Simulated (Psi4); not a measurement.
**GaBH3ClO (SMILES O[B](Cl)[GaH2]): CCSD(T)/6-31G(d) (spherical functions)**

What is the vertical ionisation energy of GaBH3ClO at CCSD(T)/6-31G* (spherical functions)? 

The calculation is run with Psi4 1.11.

1 further run of the same task is left out (set aside as unsound or not needed).

## Step 1: The system as given

The species is GaBH3ClO (7 atoms), meant as a singlet with charge 0. SMILES: `O[B](Cl)[GaH2]`. Geometry: relaxed at PBE0-D4/def2-TZVP. This is one conformer, not always the lowest.

Bond lengths: O1–B2 1.344 Å, B2–Cl3 1.789 Å, B2–Ga4 2.095 Å, O1–H5 0.965 Å, Ga4–H6 1.572 Å, Ga4–H7 1.572 Å. Angles: O1–B2–Cl3 118.4°, O1–B2–Ga4 123.4°, Cl3–B2–Ga4 118.3°, B2–O1–H5 114.1°, B2–Ga4–H6 121.3°, B2–Ga4–H7 121.3°, H6–Ga4–H7 117.4°.

## Step 2: The energy at CCSD(T)/6-31G(d) (spherical functions)

calc.py

```python
import psi4

psi4.set_memory(2200000000)
psi4.set_num_threads(1)
psi4.set_output_file('run.log', False)

m = psi4.geometry("""
O     -0.845500    -1.229100     0.927100
B     -0.031900    -0.664900     0.017900
Cl     0.899000    -1.736200    -1.070500
Ga     0.202400     1.406200    -0.190800
H     -0.850900    -2.194300     0.905900
H     -0.691300     2.232500    -1.186100
H      1.318000     2.185900     0.596500
symmetry c1
no_reorient
no_com
""")

psi4.set_options({
    'reference': 'rhf',
    'puream': True,
    'e_convergence': 1e-09,
    'd_convergence': 1e-08,
    'scf_type': 'pk',
    'num_frozen_docc': 16,
})

E = psi4.energy("ccsd(t)/6-31G*")
print(f'ccsd(t)/6-31G* energy: {E:.10f} Eh')
```

Run with:

```
$ python calc.py
```

run.log:

```text
[...]
  Running in c1 symmetry.
[...]
  Nuclear repulsion =  275.852652829301860
[...]
  Multiplicity = 1
[...]
  Nalpha       = 32
  Nbeta        = 32
[...]
    Number of basis functions: 84
[...]
   @RHF iter   1: -2482.25419386847398   -3.25098e+00   3.08981e-02 DIIS/ADIIS
[...]
   @RHF iter  13: -2483.80086539417061   -6.36646e-12   3.33913e-09 DIIS
[...]
    Orbital Energies [Eh]
    ---------------------
    Doubly Occupied:
       1A   -378.834826     2A   -104.812412     3A    -48.213305
       4A    -42.544830     5A    -42.541767     6A    -42.541466
       7A    -20.605255     8A    -10.554209     9A     -8.022084
      10A     -8.020040    11A     -8.019819    12A     -7.678755
      13A     -6.420354    14A     -4.515452    15A     -4.508463
      16A     -4.507679    17A     -1.399293    18A     -1.204301
      19A     -1.199900    20A     -1.199276    21A     -1.193862
      22A     -1.193253    23A     -1.106800    24A     -0.784219
      25A     -0.655818    26A     -0.615250    27A     -0.572596
      28A     -0.550241    29A     -0.474812    30A     -0.472378
      31A     -0.423559    32A     -0.383374
[...]
  @RHF Final Energy: -2483.80086539417061
   => Energetics <=
    Nuclear Repulsion Energy =            275.8526528293018600
    One-Electron Energy =               -4007.7677368871545696
    Two-Electron Energy =                1248.1142186636820952
    Total Energy =                      -2483.8008653941706143
[...]
 Multipole Moments:
 ------------------------------------------------------------------------------------
     Multipole            Electronic (a.u.)      Nuclear  (a.u.)        Total (a.u.)
 ------------------------------------------------------------------------------------
 L = 1.  Multiply by 2.5417464519 to convert [e a0] to [Debye]
 Dipole X            :        -27.5025741           27.2303866           -0.2721875
 Dipole Y            :         -6.3298111            5.9405430           -0.3892681
 Dipole Z            :         31.0834372          -30.7849614            0.2984758
 Magnitude           :                                                    0.5609844
[...]
      * MP2 total energy                      = -2484.417650867421798
[...]
      * CCSD total energy                     = -2484.434271511514453
[...]
      * CCSD(T) total energy                  = -2484.450048839777992
```

Standard output:

```text
ccsd(t)/6-31G* energy: -2484.4500488398 Eh
```

Run time: 26 s. Hardware: 1 thread of Intel Xeon Platinum 8488C (Sapphire Rapids), shared host; peak memory 0.46 GiB.

## Step 3: The doublet cation

input.json

```json
{
 "schema_name": "qcschema_input",
 "schema_version": 1,
 "molecule": {
  "schema_name": "qcschema_molecule",
  "schema_version": 2,
  "symbols": ["O", "B", "Cl", "Ga", "H", "H", "H"],
  "geometry": [-1.59776344, -2.32266238, 1.75196509, -0.06028226, -1.2564789, 0.0338261, 1.69886379, -3.2809425, -2.02295182, 0.38248057, 2.65733288, -0.36055974, -1.60796796, -4.14662604, 1.7119029, -1.30636767, 4.21881357, -2.24140416, 2.49065903, 4.13075234, 1.12722163],
  "molecular_charge": 1,
  "molecular_multiplicity": 2,
  "fix_symmetry": "c1",
  "fix_com": true,
  "fix_orientation": true
 },
 "driver": "energy",
 "model": {
  "method": "ccsd(t)",
  "basis": "6-31G*"
 },
 "keywords": {
  "reference": "uhf",
  "puream": true,
  "e_convergence": 1e-09,
  "d_convergence": 1e-08,
  "scf_type": "pk",
  "num_frozen_docc": 16,
  "maxiter": 100
 }
}
```

Run with:

```
$ psi4 --qcschema input.json -n 1 --memory 2200MB
```

stdout:

```text
[...]
  Running in c1 symmetry.
[...]
  Nuclear repulsion =  275.852652696018652
[...]
  Multiplicity = 2
[...]
  Nalpha       = 32
  Nbeta        = 31
[...]
    Number of basis functions: 84
[...]
   @UHF iter   1: -2481.84550494067616   -2.84229e+00   3.09739e-02 DIIS/ADIIS
[...]
   @UHF iter  23: -2483.45637613238796   -9.54969e-12   8.56946e-09 DIIS
[...]
   @S^2 Observed:                7.687442908E-01
[...]
    Orbital Energies [Eh]
    ---------------------
    Alpha Occupied:
       1A   -379.101808     2A   -105.048617     3A    -48.479263
       4A    -42.810113     5A    -42.809447     6A    -42.806972
       7A    -20.827089     8A    -10.787709     9A     -8.259375
      10A     -8.252576    11A     -8.252060    12A     -7.967630
      13A     -6.687028    14A     -4.781271    15A     -4.778726
      16A     -4.771242    17A     -1.618587    18A     -1.473147
      19A     -1.468405    20A     -1.461777    21A     -1.460865
      22A     -1.460575    23A     -1.338540    24A     -1.025154
      25A     -0.895492    26A     -0.870573    27A     -0.787070
      28A     -0.782406    29A     -0.701753    30A     -0.685357
      31A     -0.671464    32A     -0.656598
[...]
  @UHF Final Energy: -2483.45637613238796
   => Energetics <=
    Nuclear Repulsion Energy =            275.8526526960186516
    One-Electron Energy =               -3992.0347059138530312
    Two-Electron Energy =                1232.7256770854464776
    Total Energy =                      -2483.4563761323879589
  UHF NO Occupations:
  HONO-2 :   30  A 1.9973942
  HONO-1 :   31  A 1.9956988
[...]
 Multipole Moments:
 ------------------------------------------------------------------------------------
     Multipole            Electronic (a.u.)      Nuclear  (a.u.)        Total (a.u.)
 ------------------------------------------------------------------------------------
 L = 1.  Multiply by 2.5417464519 to convert [e a0] to [Debye]
 Dipole X            :        -27.0500025           27.2303867            0.1803842
 Dipole Y            :         -5.8819962            5.9405431            0.0585469
 Dipole Z            :         30.5816349          -30.7849613           -0.2033264
 Magnitude           :                                                    0.2780429
[...]
      * MP2 total energy                      = -2484.062141166391484
[...]
      * CCSD total energy                     = -2484.080069855785041
[...]
      * CCSD(T) total energy                     = -2484.097445946067637
[...]
```

The result, in JSON:

```text
{
 "driver": "energy",
 "model": {
  "method": "ccsd(t)",
  "basis": "6-31G*"
 },
 "success": true,
 "return_result": -2484.0974459460676,
 "properties": {
  "calcinfo_nbasis": 84,
  "calcinfo_nmo": 84,
  "calcinfo_nalpha": 32,
  "calcinfo_nbeta": 31,
  "calcinfo_natom": 7,
  "nuclear_repulsion_energy": 275.85265269601865,
  "return_energy": -2484.0974459460676,
  "scf_one_electron_energy": -3992.034705913853,
  "scf_two_electron_energy": 1232.7256770854465,
  "scf_dipole_moment": [0.18038422214003091, 0.058546895274610655, -0.20332638904622868],
  "scf_total_energy": -2483.456376132388,
  "scf_iterations": 23,
  "mp2_same_spin_correlation_energy": -0.1752206205894724,
  "mp2_opposite_spin_correlation_energy": -0.430544413402486,
  "mp2_singles_energy": -2.8559378857609947e-26,
  "mp2_doubles_energy": -0.6057650339919585,
  "mp2_correlation_energy": -0.6057650339919585,
  "mp2_total_energy": -2484.0621411663915,
  "ccsd_same_spin_correlation_energy": -0.15703103824855047,
  "ccsd_opposite_spin_correlation_energy": -0.46666268513736253,
  "ccsd_singles_energy": 3.404638952353572e-17,
  "ccsd_doubles_energy": -0.623693723385913,
  "ccsd_correlation_energy": -0.623693723385913,
  "ccsd_total_energy": -2484.080069855785,
  "ccsd_iterations": 25,
  "ccsd_prt_pr_correlation_energy": -0.6410698136682607,
  "ccsd_prt_pr_total_energy": -2484.0974459460676
 }
}
```

Run time: 95 s. Hardware: 1 thread of Intel Xeon Platinum 8488C (Sapphire Rapids), shared host; peak memory 0.47 GiB.

## Step 4: Summary of results

Level: CCSD(T)/6-31G* (spherical functions), 16 core orbitals frozen.

| quantity | value |
| --- | --- |
| singlet GaBH3ClO: total energy | -2484.45005 Eh |
| singlet GaBH3ClO: HOMO energy (Hartree–Fock orbitals) | -10.43 eV |
| singlet GaBH3ClO: LUMO energy (Hartree–Fock orbitals) | 1.00 eV |
| singlet GaBH3ClO: HOMO–LUMO gap (Hartree–Fock orbitals) | 11.44 eV |
| singlet GaBH3ClO: correlation energy (16 core orbitals frozen) | -649.2 mEh |
| singlet GaBH3ClO: (T) correction | -15.78 mEh |
| singlet GaBH3ClO: T1 diagnostic | 0.014 |
| doublet cation: total energy | -2484.09745 Eh |
| doublet cation: HOMO energy (Hartree–Fock orbitals) (highest over α and β) | -16.96 eV |
| doublet cation: LUMO energy (Hartree–Fock orbitals) (lowest over α and β) | -8.34 eV |
| doublet cation: correlation energy (16 core orbitals frozen) | -641.1 mEh |
| doublet cation: (T) correction | -17.38 mEh |
| doublet cation: ⟨S²⟩ of the reference determinant | 0.769 |
| doublet cation: T1 diagnostic | 0.028 |
| vertical ionisation energy (to the doublet cation) | 9.595 eV |

What this shows: The vertical ionisation energy comes to 9.59 eV (221 kcal/mol). The triples (singlet GaBH3ClO) make up 2.4 % of the correlation energy. The triples (doublet cation) make up 2.7 % of the correlation energy.
